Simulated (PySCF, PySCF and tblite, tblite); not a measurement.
# C₃H₁₃BrOSi₃: conformers and averaged spectra, part 3 of 4

PySCF and tblite. Atoms count from 0. The steps go on from the part before.

## 4. Shieldings, conformer 1: KT2/6-31G*

Job settings and geometry (Å):

```
{"job": {"xc": "KT2", "basis": "6-31G*", "kind": "nmr", "pop": true}, "charge": 0, "multiplicity": 1}
C     -2.568573     0.711898     0.911447
Si    -0.916457    -0.040630     0.308932
C     -0.814012     0.177936    -1.591510
C     -0.932319    -1.915695     0.685945
Si     0.797125     1.065842     1.428583
O      2.180895     0.930825     0.540975
Si     3.385455     0.283339    -0.276930
Br     2.740023    -1.727609    -0.917719
H     -3.416345     0.223963     0.440820
H     -2.684219     0.598332     1.985426
H     -2.637282     1.772323     0.686924
H     -1.712613    -0.185862    -2.082938
H      0.024375    -0.377647    -2.002492
H     -0.689703     1.221469    -1.869911
H     -0.966722    -2.106613     1.755343
H     -1.799162    -2.398135     0.242245
H     -0.048634    -2.408994     0.289755
H      0.737127     2.526894     1.558122
H      1.200457     0.531142     2.737197
H      3.579543     1.055875    -1.488116
H      4.532120     0.078291     0.586639
```

Log:

```text
coarse grid: 79424 points
cycle   1  E = -3660.0452563830  dE = -4.888e-01  |g| = 1.096e+00  |ddm| = 4.048e+00
cycle   2  E = -3659.0572794182  dE =  9.880e-01  |g| = 2.334e+00  |ddm| = 3.652e+00
cycle   3  E = -3660.2727745929  dE = -1.215e+00  |g| = 3.959e-01  |ddm| = 3.053e+00
cycle   4  E = -3660.3086954992  dE = -3.592e-02  |g| = 1.115e-01  |ddm| = 5.647e-01
cycle   5  E = -3660.3118018295  dE = -3.106e-03  |g| = 2.480e-02  |ddm| = 1.562e-01
cycle   6  E = -3660.3119940848  dE = -1.923e-04  |g| = 5.938e-03  |ddm| = 4.297e-02
cycle   7  E = -3660.3120036839  dE = -9.599e-06  |g| = 9.856e-04  |ddm| = 8.917e-03
final grid: 163520 points
cycle   8  E = -3660.3118851689  dE =  1.034e-07  |g| = 1.427e-03  |ddm| = 3.871e-03
cycle   9  E = -3660.3118841594  dE =  1.010e-06  |g| = 2.607e-03  |ddm| = 3.806e-03
cycle  10  E = -3660.3118856337  dE = -1.474e-06  |g| = 3.148e-04  |ddm| = 2.526e-03
cycle  11  E = -3660.3118856606  dE = -2.689e-08  |g| = 6.546e-05  |ddm| = 4.548e-04
cycle  12  E = -3660.3118856618  dE = -1.219e-09  |g| = 7.359e-06  |ddm| = 8.583e-05
cycle  13  E = -3660.3118856618  dE = -4.547e-12  |g| = 1.850e-06  |ddm| = 1.155e-05
converged SCF energy = -3660.3118856618

GIAO shielding tensors (ppm)
atom      isotropic    diamagn.    paramagn.     s11        s22        s33       span
  0 C      196.843     251.088     -54.245    192.753    197.007    200.767      8.014
  1 Si     428.763     883.334    -454.571    406.278    427.113    452.897     46.619
  2 C      194.348     253.720     -59.372    189.659    194.717    198.669      9.010
  3 C      194.367     252.646     -58.279    190.263    192.940    199.898      9.635
  4 Si     410.968     882.744    -471.777    339.969    401.201    491.732    151.764
  5 O      292.316     396.703    -104.387    209.064    290.730    377.154    168.090
  6 Si     415.491     882.088    -466.597    374.480    403.501    468.491     94.010
  7 Br    2567.358    3130.535    -563.177   2183.926   2723.531   2794.617    610.691
  8 H       32.330      30.488       1.841     28.018     30.010     38.961     10.943
  9 H       32.445      30.369       2.076     27.810     30.205     39.320     11.510
 10 H       32.314      30.761       1.553     27.587     30.148     39.209     11.622
 11 H       32.099      31.929       0.170     27.945     29.463     38.889     10.944
 12 H       31.623      33.650      -2.027     25.783     30.446     38.641     12.858
 13 H       32.018      32.707      -0.688     28.434     29.044     38.577     10.143
 14 H       32.122      31.508       0.614     28.428     28.931     39.006     10.578
 15 H       32.131      31.380       0.752     28.027     29.574     38.792     10.765
 16 H       31.476      32.694      -1.219     25.105     30.449     38.874     13.768
 17 H       26.390      30.291      -3.901     22.088     25.765     31.318      9.231
 18 H       26.266      30.494      -4.227     22.342     25.486     30.971      8.629
 19 H       26.351      29.612      -3.261     22.124     24.205     32.726     10.602
 20 H       26.287      27.537      -1.249     21.432     24.305     33.125     11.693
```

It took 97 s on 1 thread of Intel Xeon Platinum 8488C, shared host; peak memory 0.95 GiB.

In short: HOMO -6.33 eV, LUMO -1.17 eV; dipole 1.42 D.

## 5. Single-point energy, conformer 1: B3LYP/def2-SVP

Changed since step 4:

```diff
@@ -1,2 +1,2 @@
-{"job": {"xc": "KT2", "basis": "6-31G*", "kind": "nmr", "pop": true}, "charge": 0, "multiplicity": 1}
+{"job": {"xc": "B3LYP", "basis": "def2-SVP", "kind": "sp"}, "charge": 0, "multiplicity": 1}
 C     -2.568573     0.711898     0.911447
```

Log:

```text
coarse grid: 79424 points
cycle   1  E = -3639.3078595514  dE = -5.720e-01  |g| = 9.592e-01  |ddm| = 4.408e+00
cycle   2  E = -3638.9581150141  dE =  3.497e-01  |g| = 1.613e+00  |ddm| = 2.345e+00
cycle   3  E = -3639.4946189912  dE = -5.365e-01  |g| = 2.044e-01  |ddm| = 1.678e+00
cycle   4  E = -3639.5037169612  dE = -9.098e-03  |g| = 6.282e-02  |ddm| = 2.688e-01
cycle   5  E = -3639.5047138762  dE = -9.969e-04  |g| = 8.172e-03  |ddm| = 6.615e-02
cycle   6  E = -3639.5047291108  dE = -1.523e-05  |g| = 1.663e-03  |ddm| = 1.252e-02
cycle   7  E = -3639.5047298695  dE = -7.587e-07  |g| = 5.060e-04  |ddm| = 2.987e-03
final grid: 163520 points
cycle   8  E = -3639.5046426267  dE = -9.650e-08  |g| = 5.366e-04  |ddm| = 3.728e-03
cycle   9  E = -3639.5046426041  dE =  2.252e-08  |g| = 6.081e-04  |ddm| = 1.428e-03
cycle  10  E = -3639.5046426950  dE = -9.087e-08  |g| = 3.744e-05  |ddm| = 7.523e-04
cycle  11  E = -3639.5046426954  dE = -3.720e-10  |g| = 6.572e-06  |ddm| = 4.761e-05
converged SCF energy = -3639.5046426954
```

Wall time 21 s (1 thread of Intel Xeon Platinum 8488C, shared host); peak memory 1 GiB.

Key values: HOMO -7.35 eV, LUMO -0.30 eV; dipole 1.10 D.

## 6. Shieldings, conformer 2: KT2/6-31G*

Job settings and geometry (Å):

```
{"job": {"xc": "KT2", "basis": "6-31G*", "kind": "nmr", "pop": false}, "charge": 0, "multiplicity": 1}
C     -1.255319     0.111432    -1.648306
Si    -0.898354    -0.087272     0.221356
C     -2.366722    -1.019078     1.017607
C     -0.810150     1.660498     0.997134
Si     1.006378    -1.352537     0.652188
O      2.284503    -0.717215    -0.172831
Si     3.374107     0.276773    -0.774907
Br     2.287869     2.046059    -1.522444
H     -0.521434     0.757746    -2.121920
H     -1.239328    -0.845381    -2.164048
H     -2.232687     0.555577    -1.817857
H     -3.298029    -0.481879     0.867936
H     -2.229301    -1.139716     2.088187
H     -2.491072    -2.010748     0.592604
H     -0.528536     1.620188     2.046364
H     -0.086934     2.286355     0.481363
H     -1.771366     2.164279     0.938725
H      1.510865    -1.360627     2.033637
H      1.060794    -2.737228     0.166805
H      4.257987     0.767238     0.265533
H      3.977358    -0.356045    -1.930829
```

Log:

```text
coarse grid: 79424 points
cycle   1  E = -3660.0452007638  dE = -4.889e-01  |g| = 1.097e+00  |ddm| = 4.056e+00
cycle   2  E = -3659.0504511009  dE =  9.947e-01  |g| = 2.339e+00  |ddm| = 3.713e+00
cycle   3  E = -3660.2727913122  dE = -1.222e+00  |g| = 3.961e-01  |ddm| = 3.116e+00
cycle   4  E = -3660.3086318978  dE = -3.584e-02  |g| = 1.125e-01  |ddm| = 5.648e-01
cycle   5  E = -3660.3117967505  dE = -3.165e-03  |g| = 2.512e-02  |ddm| = 1.581e-01
cycle   6  E = -3660.3119945157  dE = -1.978e-04  |g| = 5.922e-03  |ddm| = 4.390e-02
cycle   7  E = -3660.3120041107  dE = -9.595e-06  |g| = 9.331e-04  |ddm| = 8.985e-03
final grid: 163520 points
cycle   8  E = -3660.3119627638  dE =  4.511e-08  |g| = 1.296e-03  |ddm| = 3.345e-03
cycle   9  E = -3660.3119619850  dE =  7.788e-07  |g| = 2.357e-03  |ddm| = 3.418e-03
cycle  10  E = -3660.3119631342  dE = -1.149e-06  |g| = 3.072e-04  |ddm| = 2.268e-03
cycle  11  E = -3660.3119631606  dE = -2.638e-08  |g| = 5.471e-05  |ddm| = 4.555e-04
cycle  12  E = -3660.3119631615  dE = -8.904e-10  |g| = 6.025e-06  |ddm| = 7.895e-05
converged SCF energy = -3660.3119631615

GIAO shielding tensors (ppm)
atom      isotropic    diamagn.    paramagn.     s11        s22        s33       span
  0 C      194.162     253.016     -58.854    189.092    194.117    199.277     10.185
  1 Si     428.936     883.172    -454.236    406.257    427.904    452.646     46.388
  2 C      197.431     251.216     -53.785    193.494    197.484    201.317      7.823
  3 C      194.233     253.019     -58.786    189.443    193.501    199.755     10.313
  4 Si     410.940     882.716    -471.776    339.888    400.299    492.633    152.745
  5 O      291.610     396.884    -105.274    210.238    291.593    373.001    162.764
  6 Si     415.294     882.260    -466.966    371.034    404.907    469.942     98.908
  7 Br    2563.551    3130.508    -566.957   2179.085   2724.144   2787.426    608.341
  8 H       31.513      32.925      -1.413     25.310     30.367     38.860     13.550
  9 H       32.006      32.005       0.001     28.380     28.945     38.692     10.312
 10 H       32.094      31.472       0.622     27.965     29.479     38.838     10.873
 11 H       32.359      30.477       1.882     28.072     30.019     38.987     10.916
 12 H       32.438      30.661       1.776     27.734     30.261     39.317     11.583
 13 H       32.396      30.666       1.730     27.658     30.201     39.328     11.670
 14 H       32.043      32.037       0.005     28.447     28.929     38.752     10.305
 15 H       31.461      32.933      -1.472     25.161     30.297     38.924     13.763
 16 H       32.085      31.473       0.611     27.896     29.543     38.814     10.918
 17 H       26.260      30.657      -4.397     22.149     25.598     31.032      8.883
 18 H       26.341      30.404      -4.064     22.060     25.698     31.264      9.204
 19 H       26.241      28.590      -2.350     21.689     24.201     32.832     11.143
 20 H       26.338      28.303      -1.965     21.656     24.299     33.059     11.403
```

Wall time 57 s (1 thread of Intel Xeon Platinum 8488C, shared host); peak memory 1 GiB.

In short: HOMO -6.34 eV, LUMO -1.16 eV; dipole 1.38 D.

## 7. Single-point energy, conformer 2: B3LYP/def2-SVP

Changed since step 6:

```diff
@@ -1,2 +1,2 @@
-{"job": {"xc": "KT2", "basis": "6-31G*", "kind": "nmr", "pop": false}, "charge": 0, "multiplicity": 1}
+{"job": {"xc": "B3LYP", "basis": "def2-SVP", "kind": "sp"}, "charge": 0, "multiplicity": 1}
 C     -1.255319     0.111432    -1.648306
```

Log:

```text
coarse grid: 79424 points
cycle   1  E = -3639.3082036164  dE = -5.723e-01  |g| = 9.589e-01  |ddm| = 4.412e+00
cycle   2  E = -3638.9571789773  dE =  3.510e-01  |g| = 1.614e+00  |ddm| = 2.380e+00
cycle   3  E = -3639.4948474440  dE = -5.377e-01  |g| = 2.048e-01  |ddm| = 1.713e+00
cycle   4  E = -3639.5039518485  dE = -9.104e-03  |g| = 6.295e-02  |ddm| = 2.706e-01
cycle   5  E = -3639.5049553344  dE = -1.003e-03  |g| = 8.231e-03  |ddm| = 6.662e-02
cycle   6  E = -3639.5049708680  dE = -1.553e-05  |g| = 1.668e-03  |ddm| = 1.263e-02
cycle   7  E = -3639.5049716393  dE = -7.714e-07  |g| = 4.911e-04  |ddm| = 3.004e-03
final grid: 163520 points
cycle   8  E = -3639.5049153613  dE = -9.809e-08  |g| = 5.202e-04  |ddm| = 3.688e-03
cycle   9  E = -3639.5049153444  dE =  1.696e-08  |g| = 5.782e-04  |ddm| = 1.407e-03
cycle  10  E = -3639.5049154251  dE = -8.068e-08  |g| = 3.627e-05  |ddm| = 7.434e-04
cycle  11  E = -3639.5049154254  dE = -3.565e-10  |g| = 8.614e-06  |ddm| = 4.797e-05
converged SCF energy = -3639.5049154254
```

Wall time 21 s (1 thread of Intel Xeon Platinum 8488C, shared host); peak memory 1.1 GiB.

In short: HOMO -7.35 eV, LUMO -0.28 eV; dipole 1.06 D.

## 8. Shieldings, conformer 3: KT2/6-31G*

Job settings and geometry (Å):

```
{"job": {"xc": "KT2", "basis": "6-31G*", "kind": "nmr", "pop": false}, "charge": 0, "multiplicity": 1}
C     -0.913099    -0.209127     2.008958
Si    -0.883333     0.194163     0.140076
C     -2.486217     1.140197    -0.300156
C     -0.886279    -1.462749    -0.823479
Si     0.930688     1.535103    -0.430101
O      2.206442     0.551040    -0.786255
Si     3.236816    -0.658335    -0.660265
Br     2.694772    -1.806228     1.145671
H     -0.055185    -0.808463     2.302178
H     -0.903441     0.696514     2.609631
H     -1.806291    -0.767044     2.277081
H     -2.546265     1.370012    -1.359972
H     -2.548332     2.079632     0.241335
H     -3.366246     0.559063    -0.042600
H     -1.815605    -2.007653    -0.679821
H     -0.762602    -1.305081    -1.892066
H     -0.080425    -2.109884    -0.488434
H      0.880608     2.319729    -1.669482
H      1.481082     2.405773     0.617508
H      3.042679    -1.558293    -1.780877
H      4.571311    -0.141426    -0.429399
```

Log:

```text
coarse grid: 79424 points
cycle   1  E = -3660.0447493943  dE = -4.879e-01  |g| = 1.097e+00  |ddm| = 4.046e+00
cycle   2  E = -3659.0557470183  dE =  9.890e-01  |g| = 2.335e+00  |ddm| = 3.622e+00
cycle   3  E = -3660.2720962895  dE = -1.216e+00  |g| = 3.975e-01  |ddm| = 3.023e+00
cycle   4  E = -3660.3083847135  dE = -3.629e-02  |g| = 1.115e-01  |ddm| = 5.677e-01
cycle   5  E = -3660.3114862538  dE = -3.102e-03  |g| = 2.467e-02  |ddm| = 1.552e-01
cycle   6  E = -3660.3116754240  dE = -1.892e-04  |g| = 5.965e-03  |ddm| = 4.228e-02
cycle   7  E = -3660.3116851267  dE = -9.703e-06  |g| = 1.012e-03  |ddm| = 8.963e-03
final grid: 163520 points
cycle   8  E = -3660.3117838990  dE =  1.600e-07  |g| = 1.642e-03  |ddm| = 3.952e-03
cycle   9  E = -3660.3117824534  dE =  1.446e-06  |g| = 3.074e-03  |ddm| = 4.448e-03
cycle  10  E = -3660.3117845116  dE = -2.058e-06  |g| = 3.372e-04  |ddm| = 2.962e-03
cycle  11  E = -3660.3117845429  dE = -3.125e-08  |g| = 6.632e-05  |ddm| = 4.803e-04
cycle  12  E = -3660.3117845441  dE = -1.257e-09  |g| = 7.773e-06  |ddm| = 8.590e-05
cycle  13  E = -3660.3117845442  dE = -1.819e-11  |g| = 1.798e-06  |ddm| = 1.177e-05
converged SCF energy = -3660.3117845442

GIAO shielding tensors (ppm)
atom      isotropic    diamagn.    paramagn.     s11        s22        s33       span
  0 C      194.278     252.659     -58.381    190.332    192.837    199.666      9.333
  1 Si     428.572     883.452    -454.880    406.912    426.664    452.140     45.227
  2 C      196.478     251.210     -54.732    192.433    196.464    200.536      8.103
  3 C      194.425     253.718     -59.292    189.946    194.676    198.654      8.708
  4 Si     410.738     882.849    -472.112    341.139    400.345    490.729    149.590
  5 O      292.943     396.263    -103.320    209.553    289.778    379.499    169.947
  6 Si     415.275     881.859    -466.584    375.064    403.501    467.259     92.195
  7 Br    2569.728    3130.303    -560.575   2185.518   2724.040   2799.627    614.109
  8 H       31.504      32.652      -1.148     25.176     30.559     38.776     13.600
  9 H       32.146      31.599       0.548     28.414     28.953     39.073     10.659
 10 H       32.138      31.373       0.765     28.055     29.575     38.784     10.729
 11 H       32.284      30.854       1.430     27.559     30.128     39.166     11.607
 12 H       32.432      30.557       1.875     27.820     30.151     39.324     11.504
 13 H       32.314      30.552       1.761     28.003     30.022     38.916     10.912
 14 H       32.096      31.858       0.237     27.939     29.464     38.885     10.945
 15 H       32.033      32.719      -0.686     28.501     29.070     38.528     10.027
 16 H       31.676      33.701      -2.025     25.972     30.428     38.628     12.657
 17 H       26.395      30.361      -3.967     22.117     25.722     31.346      9.229
 18 H       26.270      30.737      -4.467     22.408     25.438     30.964      8.555
 19 H       26.331      29.999      -3.667     22.485     24.089     32.419      9.934
 20 H       26.329      27.354      -1.024     21.405     24.348     33.235     11.830
```

Run time: 61 s. Hardware: 1 thread of Intel Xeon Platinum 8488C, shared host; peak memory 1 GiB.

Key values: HOMO -6.32 eV, LUMO -1.19 eV; dipole 1.55 D.

(Part 3 of 4 ends here.)
